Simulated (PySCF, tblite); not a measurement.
# C₇H₈F₂: geometry, infrared bands and NMR shifts

Aim: predict the infrared bands and NMR shifts of C₇H₈F₂ (`C=C/C=C\C(=C)C(F)F`).

Programs: tblite 0.8.0 and PySCF 2.14.0, with density-fitted response routines of our own. Each step states its level of theory. These are calculated values for one molecule in the gas phase, unless marked as measured. Atoms are numbered from 0 throughout.

**1. The starting structure**

17 atoms, charge 0, multiplicity 1; geometry from: force field or distance geometry start.

Bonds of the start (Å): C0–C1 1.35, C1–C2 1.42, C2–C3 1.30, C3–C4 1.43, C4–C5 1.38, C4–C6 1.43, C6–F7 1.43, C6–F8 1.40, C0–H9 1.07, C0–H10 1.08, C1–H11 1.07, C2–H12 1.10, C3–H13 1.11, C5–H14 1.08, C5–H15 1.06, C6–H16 1.07.

**2. Geometry optimisation with GFN2-xTB**

What the job is given:

```
{"job": {"kind": "relax", "xc": "GFN2-xTB", "basis": "xTB"}, "charge": 0, "multiplicity": 1}
C      2.952700    -0.783700    -0.202900
C      1.624600    -0.568200    -0.108900
C      1.223700     0.798300    -0.059700
C     -0.022400     1.171200     0.024300
C     -1.202600     0.364300     0.127500
C     -2.348700     1.127800     0.212400
C     -1.422100    -1.048000     0.113900
F     -2.822500    -1.231200     0.315800
F     -1.263900    -1.557900    -1.181600
H      3.275300    -1.804500    -0.226500
H      3.626600     0.052900    -0.254900
H      1.028800    -1.456700    -0.050900
H      1.989200     1.582200    -0.110500
H     -0.175500     2.275400     0.046400
H     -2.211900     2.202000     0.213700
H     -3.260600     0.601200     0.295600
H     -0.997800    -1.713000     0.836600
```

Started as:

```console
$ OMP_NUM_THREADS=1 python probes_run.py task.json out
```

One launch serves the whole session: the jobs run in the order shown.

Output:

```text
step      E/eV     max force
  0    -773.13604    4.361
  1    -773.45315    2.910
  2    -773.60180    0.897
  3    -773.68556    0.785
  4    -773.88462    0.981
  5    -773.93263    0.633
  6    -773.95722    0.367
  7    -773.97675    0.481
  8    -773.99875    0.401
  9    -774.01041    0.317
 10    -774.02319    0.255
 11    -774.03464    0.365
 12    -774.04575    0.338
 13    -774.05293    0.284
 14    -774.05664    0.142
 15    -774.05883    0.162
 16    -774.06063    0.114
 17    -774.06204    0.105
 18    -774.06317    0.074
 19    -774.06411    0.091
 20    -774.06505    0.104
 21    -774.06608    0.101
 22    -774.06713    0.075
 23    -774.06805    0.068
 24    -774.06877    0.072
 25    -774.06931    0.071
 26    -774.06970    0.051
 27    -774.06997    0.039
 28    -774.07014    0.033
 29    -774.07026    0.032
 30    -774.07037    0.029
 31    -774.07047    0.023
 32    -774.07057    0.027
 33    -774.07069    0.034
 34    -774.07085    0.046
 35    -774.07104    0.050
 36    -774.07127    0.043
 37    -774.07155    0.044
 38    -774.07187    0.042
 39    -774.07218    0.049
 40    -774.07241    0.038
 41    -774.07257    0.039
 42    -774.07273    0.038
 43    -774.07290    0.040
 44    -774.07310    0.045
 45    -774.07334    0.044
 46    -774.07364    0.055
 47    -774.07404    0.069
 48    -774.07450    0.062
 49    -774.07492    0.051
 50    -774.07525    0.042
 51    -774.07563    0.056
 52    -774.07611    0.060
 53    -774.07658    0.064
 54    -774.07701    0.058
 55    -774.07744    0.066
 56    -774.07797    0.089
 57    -774.07878    0.088
 58    -774.08033    0.121
 59    -774.08153    0.092
 60    -774.08284    0.092
 61    -774.08439    0.099
 62    -774.08553    0.082
 63    -774.08638    0.084
 64    -774.08709    0.063
 65    -774.08803    0.067
 66    -774.08900    0.071
 67    -774.08971    0.057
 68    -774.09027    0.057
 69    -774.09074    0.050
 70    -774.09123    0.048
 71    -774.09167    0.058
 72    -774.09202    0.049
 73    -774.09233    0.057
 74    -774.09263    0.046
 75    -774.09297    0.052
 76    -774.09320    0.059
 77    -774.09356    0.055
 78    -774.09401    0.057
 79    -774.09463    0.062
 80    -774.09534    0.069
 81    -774.09609    0.087
 82    -774.09691    0.085
 83    -774.09779    0.078
 84    -774.09851    0.070
 85    -774.09891    0.040
 86    -774.09910    0.040
 87    -774.09920    0.057
 88    -774.09939    0.030
 89    -774.09969    0.046
 90    -774.09995    0.042
 91    -774.10023    0.040
 92    -774.10043    0.031
 93    -774.10054    0.024
 94    -774.10061    0.024
 95    -774.10066    0.023
 96    -774.10072    0.024
 97    -774.10078    0.017
 98    -774.10085    0.020
 99    -774.10092    0.022
100    -774.10102    0.027
101    -774.10116    0.039
102    -774.10135    0.047
103    -774.10156    0.040
104    -774.10174    0.031
105    -774.10187    0.031
106    -774.10203    0.034
107    -774.10227    0.048
108    -774.10261    0.056
109    -774.10296    0.048
110    -774.10331    0.054
111    -774.10372    0.061
112    -774.10427    0.064
113    -774.10497    0.063
114    -774.10555    0.094
115    -774.10586    0.067
116    -774.10612    0.041
117    -774.10626    0.037
118    -774.10646    0.029
119    -774.10661    0.034
120    -774.10668    0.017
121    -774.10673    0.018
122    -774.10677    0.017
123    -774.10684    0.026
124    -774.10693    0.036
125    -774.10703    0.025
126    -774.10709    0.015
127    -774.10712    0.016
128    -774.10715    0.010
129    -774.10717    0.011
130    -774.10719    0.010
131    -774.10720    0.010
132    -774.10722    0.010
133    -774.10723    0.008
```

The steps of the relaxation: (not every step is listed)

| step | energy from step 0 (eV) | largest force (eV/Å) |
| --- | --- | --- |
| 0 | 0.0000 | 4.3607 |
| 1 | -0.3171 | 2.9101 |
| 2 | -0.4658 | 0.8967 |
| 3 | -0.5495 | 0.7847 |
| 4 | -0.7486 | 0.9811 |
| 5 | -0.7966 | 0.6333 |
| 6 | -0.8212 | 0.3669 |
| 7 | -0.8407 | 0.4811 |
| 8 | -0.8627 | 0.4013 |
| 20 | -0.9290 | 0.1039 |
| 32 | -0.9345 | 0.0270 |
| 44 | -0.9371 | 0.0450 |
| 56 | -0.9419 | 0.0888 |
| 68 | -0.9542 | 0.0565 |
| 80 | -0.9593 | 0.0686 |
| 92 | -0.9644 | 0.0311 |
| 104 | -0.9657 | 0.0309 |
| 116 | -0.9701 | 0.0409 |
| 128 | -0.9711 | 0.0099 |
| 129 | -0.9711 | 0.0114 |
| 130 | -0.9711 | 0.0103 |
| 131 | -0.9712 | 0.0105 |
| 132 | -0.9712 | 0.0099 |
| 133 | -0.9712 | 0.0079 |

Close pairs (by a distance rule), those that changed most:

| bond | before (Å) | after (Å) | change (Å) |
| --- | --- | --- | --- |
| C4–C6 | 1.429 | 1.512 | +0.083 |
| C6–F7 | 1.427 | 1.358 | -0.069 |
| C4–C5 | 1.380 | 1.334 | -0.045 |
| C2–C3 | 1.303 | 1.343 | +0.039 |
| C6–F8 | 1.401 | 1.362 | -0.039 |
| C3–H13 | 1.115 | 1.083 | -0.032 |
| C6–H16 | 1.070 | 1.100 | +0.031 |
| C3–C4 | 1.433 | 1.454 | +0.021 |

The next job starts from the end point, and lists it.

**3. Infrared spectrum with GFN2-xTB**

What the job is given:

```
{"job": {"kind": "ir", "xc": "GFN2-xTB", "basis": "xTB"}, "charge": 0, "multiplicity": 1}
C      2.918056    -0.901722    -0.335047
C      1.642759    -0.520789    -0.374346
C      1.203594     0.763663     0.116492
C     -0.052714     1.211804     0.271827
C     -1.311372     0.500349     0.117462
C     -2.448724     1.131866    -0.179774
C     -1.360555    -0.989821     0.369942
F     -2.505063    -1.334103     1.014227
F     -1.377027    -1.697121    -0.793790
H      3.239872    -1.851027    -0.726080
H      3.681610    -0.277399     0.100147
H      0.910172    -1.168362    -0.831272
H      2.006963     1.454742     0.342524
H     -0.183402     2.251349     0.544213
H     -2.470661     2.193225    -0.355477
H     -3.381643     0.602489    -0.267164
H     -0.518864    -1.357111     0.976205
```

Output:

```text
mode    cm-1     km/mol
  1      41.2      0.69
  2      66.0      0.60
  3      94.7      1.53
  4     183.1      0.40
  5     218.8      0.97
  6     236.9      0.36
  7     291.2      5.91
  8     323.8      2.17
  9     406.6      1.57
 10     451.4     14.54
 11     532.0      2.58
 12     585.2     10.80
 13     660.3      3.20
 14     693.0      1.00
 15     713.7      2.62
 16     819.7     17.23
 17     867.1      3.73
 18     892.1      6.38
 19     904.8     10.58
 20     921.1      1.63
 21     932.6     10.21
 22     968.2      8.78
 23    1006.2    200.64
 24    1028.1     11.04
 25    1061.0    113.15
 26    1118.8      3.49
 27    1220.0      4.30
 28    1267.3     11.75
 29    1275.8      9.54
 30    1294.2      1.73
 31    1324.0     10.36
 32    1353.4      1.26
 33    1397.5      1.73
 34    1422.1      1.25
 35    1634.8      4.86
 36    1639.5      1.86
 37    1658.3      0.48
 38    2897.1     27.89
 39    3043.8      7.80
 40    3060.2     36.70
 41    3098.3      7.34
 42    3108.6     20.37
 43    3115.3      4.14
 44    3137.9     38.79
 45    3147.2     15.90
```

Which atoms move in the most intense modes:

| cm⁻¹ | km/mol | atoms |
| --- | --- | --- |
| 820 | 17.2 | H13 29 %, H12 16 %, C3 12 % |
| 1006 | 200.6 | C6 56 %, F8 18 % |
| 1061 | 113.2 | C6 49 %, F7 20 % |
| 2897 | 27.9 | H16 93 % |
| 3060 | 36.7 | H13 72 %, H12 20 % |
| 3109 | 20.4 | H11 72 %, H9 15 % |
| 3138 | 38.8 | H9 68 %, H10 15 % |
| 3147 | 15.9 | H15 50 %, H14 40 % |

**4. Chemical shifts: PBE0/pcSseg-1**

The job, as its differences from that of step 3:

```diff
@@ -1,2 +1,2 @@
-{"job": {"kind": "ir", "xc": "GFN2-xTB", "basis": "xTB"}, "charge": 0, "multiplicity": 1}
+{"job": {"kind": "nmr", "xc": "PBE0", "basis": "pcSseg-1"}, "charge": 0, "multiplicity": 1}
 C      2.918056    -0.901722    -0.335047
```

Method: GIAO PBE0/pcSseg-1 NMR shielding, non-relativistic, gas phase.

Output:

```text
coarse grid: 14736 points
cycle   1  E = -470.4478275154  dE =  1.253e+00  |g| = 7.187e-01  |ddm| = 3.807e+00
cycle   2  E = -470.3821056688  dE =  6.572e-02  |g| = 9.966e-01  |ddm| = 1.100e+00
cycle   3  E = -470.5416800294  dE = -1.596e-01  |g| = 9.923e-02  |ddm| = 6.576e-01
cycle   4  E = -470.5434839821  dE = -1.804e-03  |g| = 4.891e-02  |ddm| = 1.370e-01
cycle   5  E = -470.5440261927  dE = -5.422e-04  |g| = 1.881e-02  |ddm| = 5.731e-02
cycle   6  E = -470.5441112513  dE = -8.506e-05  |g| = 2.744e-03  |ddm| = 1.607e-02
cycle   7  E = -470.5441128633  dE = -1.612e-06  |g| = 9.629e-04  |ddm| = 3.084e-03
final grid: 144640 points
cycle   8  E = -470.6128139892  dE = -5.559e-05  |g| = 7.938e-03  |ddm| = 3.961e-02
cycle   9  E = -470.6128111174  dE =  2.872e-06  |g| = 9.261e-03  |ddm| = 1.481e-02
cycle  10  E = -470.6128293044  dE = -1.819e-05  |g| = 1.553e-03  |ddm| = 7.909e-03
cycle  11  E = -470.6128297443  dE = -4.400e-07  |g| = 3.141e-04  |ddm| = 1.292e-03
cycle  12  E = -470.6128297617  dE = -1.733e-08  |g| = 1.816e-04  |ddm| = 3.846e-04
cycle  13  E = -470.6128297696  dE = -7.929e-09  |g| = 2.493e-05  |ddm| = 1.736e-04
cycle  14  E = -470.6128297697  dE = -1.146e-10  |g| = 1.350e-05  |ddm| = 3.635e-05
converged SCF energy = -470.6128297697

GIAO shielding tensors (ppm)
atom      isotropic    diamagn.    paramagn.     s11        s22        s33       span
  0 C       56.589     252.824    -196.235    -52.646     62.406    160.007    212.653
  1 C       45.993     256.917    -210.925    -71.883     43.960    165.901    237.784
  2 C       47.592     255.399    -207.807    -50.934     50.399    143.311    194.245
  3 C       52.033     252.608    -200.574    -44.932     58.288    142.744    187.676
  4 C       35.920     261.583    -225.662    -76.982     38.095    146.647    223.629
  5 C       55.481     249.178    -193.697    -55.441     53.816    168.068    223.509
  6 C       68.024     242.121    -174.097     53.479     67.385     83.209     29.730
  7 F      303.024     469.220    -166.196    206.025    342.834    360.213    154.188
  8 F      297.490     474.217    -176.727    199.424    333.096    359.950    160.526
  9 H       25.989      29.317      -3.328     23.222     25.141     29.604      6.382
 10 H       26.017      30.314      -4.297     22.809     25.536     29.705      6.896
 11 H       24.511      33.422      -8.911     21.338     21.772     30.424      9.085
 12 H       25.359      32.279      -6.920     23.020     24.345     28.711      5.691
 13 H       25.382      32.263      -6.882     22.778     24.686     28.681      5.903
 14 H       25.821      30.292      -4.471     22.846     25.175     29.442      6.596
 15 H       25.272      29.081      -3.809     21.659     24.085     30.072      8.412
 16 H       25.144      30.122      -4.978     22.019     24.856     28.558      6.539
```

Wall time 55 s (1 thread of Arm Neoverse N1, shared host); peak memory 0.88 GiB.

The references, computed at this level on geometries of the same kind, shield at (ppm): ¹H TMS 31.72, ¹³C TMS 186.9, ¹⁹F CFCl3 170.9. Their shielding less the atom's gives the shift. The references are single molecules in the gas phase. Atoms listed in one row are averaged.

| atoms | environment | σ (ppm) | δ (ppm) | δ scaled to CDCl3 |
| --- | --- | --- | --- | --- |
| C4 | fully substituted alkene carbon | 35.9 | 151.0 | 145.5 |
| C1 | alkene CH | 46.0 | 140.9 | 135.6 |
| C2 | alkene CH | 47.6 | 139.3 | 134.1 |
| C3 | alkene CH | 52.0 | 134.9 | 129.7 |
| C5 | terminal =CH2 carbon | 55.5 | 131.4 | 126.4 |
| C0 | terminal =CH2 carbon | 56.6 | 130.3 | 125.3 |
| C6 | allylic sp3 CH bonded to 2 F | 68.0 | 118.9 | 114.1 |
| H11 | hydrogen on an alkene CH | 24.51 | 7.21 | 6.90 |
| H16 | hydrogen on an allylic sp3 CH bonded to 2 F | 25.14 | 6.57 | 6.30 |
| H15 | hydrogen on a terminal =CH2 carbon | 25.27 | 6.44 | 6.18 |
| H12 | hydrogen on an alkene CH | 25.36 | 6.36 | 6.10 |
| H13 | hydrogen on an alkene CH | 25.38 | 6.34 | 6.08 |
| H14 | hydrogen on a terminal =CH2 carbon | 25.82 | 5.90 | 5.66 |
| H9 | hydrogen on a terminal =CH2 carbon | 25.99 | 5.73 | 5.51 |
| H10 | hydrogen on a terminal =CH2 carbon | 26.02 | 5.70 | 5.48 |
| F7, F8 | fluorine of a CF2 group | 300.3 | -129.3 | – |

The scaled column applies a straight-line fit of computed shieldings to shifts measured in CDCl3, and one for carbons that bear F (root-mean-square error 0.16 ppm for H, 1.9 ppm for C).

The run also stored atomic charges by several schemes (e):

| atoms | Mulliken | IAO | Hirshfeld | ESP fit |
| --- | --- | --- | --- | --- |
| C0 | -0.13 | -0.30 | -0.09 | -0.52 |
| C1 | -0.22 | -0.15 | -0.05 | 0.08 |
| C2 | -0.11 | -0.15 | -0.04 | -0.19 |
| C3 | -0.03 | -0.16 | -0.05 | -0.30 |
| C4 | -0.42 | -0.04 | -0.02 | 0.16 |
| C5 | -0.01 | -0.28 | -0.08 | -0.49 |
| C6 | 0.60 | 0.44 | 0.15 | 0.34 |
| F7, F8 | -0.30 | -0.30 | -0.10 | -0.22 |

Mayer bond orders: C0–C1 1.90, C1–C2 1.10, C2–C3 1.82, C3–C4 1.06, C4–C5 1.89, C4–C6 0.99, C6–F7 0.96, C6–F8 0.92.

**5. Outcome**

| quantity | value |
| --- | --- |
| strongest single infrared mode (GFN2-xTB) | 1006 cm⁻¹, 201 km/mol |
| zero-point energy (GFN2-xTB) | 80.2 kcal/mol |
| ¹³C shifts against TMS (PBE0/pcSseg-1) | 151.0, 140.9, 139.3, 134.9, 131.4, 130.3, 118.9 ppm |
| ¹H shifts against TMS (PBE0/pcSseg-1) | 7.21, 6.57, 6.44, 6.36, 6.34, 5.90, 5.73, 5.70 ppm |
| ¹⁹F shifts against CFCl3 (PBE0/pcSseg-1) | -129.3 ppm |

What this shows: Over 133 steps the energy fell by 0.971 eV; of the bonded pairs, C4–C6 changed most, 1.429 to 1.512 Å. All 45 modes are real, so the xTB geometry is a minimum. The strongest single mode, at 1006 cm⁻¹, moves mainly C6. Unscaled tight-binding wavenumbers are off by several per cent, some by more. Its intensities can rank the bands wrongly. At PBE0/pcSseg-1: The widest tensor belongs to C1: span 238 ppm, with a paramagnetic part of -211 ppm.
